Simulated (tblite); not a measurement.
**doublet [AlNH3Cl3]+ at GFN1-xTB**

Aim: energy and gradient of doublet [AlNH3Cl3]+. 

The results are computed with tblite 0.8.0.

17 further runs of the same task are left out: 17 set aside as unsound or not needed.

## Step 1: The structure to begin with

The species is [AlNH3Cl3]+ (8 atoms), meant as a doublet with charge +1. As SMILES of the parent species, `[NH3+][Al-]([Cl])([Cl])[Cl]`. Geometry: relaxed at PBE0-D4/def2-TZVP. That shape belongs to the parent species and isn't relaxed for this state.

Bond lengths: N1–Al2 1.997 Å, Al2–Cl3 2.111 Å, Al2–Cl4 2.111 Å, Al2–Cl5 2.111 Å, N1–H6 1.016 Å, N1–H7 1.016 Å, N1–H8 1.016 Å. Some angles: N1–Al2–Cl3 101.0°, N1–Al2–Cl4 101.0°, N1–Al2–Cl5 101.0°, Cl3–Al2–Cl4 116.5°, Cl3–Al2–Cl5 116.4°, Cl4–Al2–Cl5 116.4°, Al2–N1–H6 110.8°, Al2–N1–H7 110.8°, Al2–N1–H8 110.8°, H6–N1–H7 108.1°.

## Step 2: Energy and gradient at GFN1-xTB

Contents of xtb_job.py:

```python
import json
import numpy as np
from ase import Atoms
from tblite.ase import TBLite
from ase.units import kcal, mol as mol_
from ase.units import Debye

mol = Atoms(
    symbols=["N", "Al", "Cl", "Cl", "Cl", "H", "H", "H"],
    positions=[
        [-0.688700, -0.243700, 0.686900],
        [0.690200, 0.222000, -0.679800],
        [2.132400, -1.278300, -0.324300],
        [-0.431600, 0.046500, -2.459600],
        [1.204500, 2.180300, -0.081700],
        [-0.296800, -0.203400, 1.623800],
        [-1.472100, 0.402400, 0.644500],
        [-1.045700, -1.183000, 0.534400],
    ],
)
start = mol.get_positions()

mol.calc = TBLite(
    method="GFN1-xTB",
    charge=1,
    multiplicity=2,
    accuracy=0.1,
    verbosity=0,
)
print(f"Potential energy: {mol.get_potential_energy() / (kcal / mol_):.6f} kcal/mol")
print(f"Dipole: {np.linalg.norm(mol.get_dipole_moment()) / Debye:.4f} D")
print("Charges:", np.round(mol.get_charges(), 4))
print("Forces (eV/angstrom):")
for a, F in zip(mol, mol.get_forces()):
    print(f"{a.symbol:<2} {F[0]:11.6f} {F[1]:11.6f} {F[2]:11.6f}")
json.dump(dict(energy=mol.get_potential_energy(), forces=mol.get_forces().tolist(), dipole=mol.get_dipole_moment().tolist(), charges=mol.get_charges().tolist(),
               symbols=mol.get_chemical_symbols(), start=start.tolist(), final=mol.positions.tolist()), open("results.json", "w"))
```

Started as:

```bash
python xtb_job.py
```

The program printed:

```text
Potential energy: -11668.883663 kcal/mol
Dipole: 1.3120 D
Charges: [-0.4403  0.376   0.0956  0.0956  0.0957  0.2591  0.2591  0.2591]
Forces (eV/angstrom):
N     0.104378    0.034300   -0.102411
Al   -0.120016   -0.040763    0.119616
Cl    0.024439    0.197643   -0.194552
Cl    0.268779    0.071314    0.008528
Cl    0.113162   -0.131239   -0.217466
H    -0.289826   -0.074812   -0.043013
H     0.002564   -0.225697    0.200990
H    -0.103481    0.169253    0.228307
```

It took 0.21 s on 1 thread of Intel Xeon at 2.70GHz, shared host.

## Step 3: What came out

Level: GFN1-xTB.

| quantity | value |
| --- | --- |
| total energy | -18.59555 Eh |
| largest force on an atom | 0.302 eV/Å |
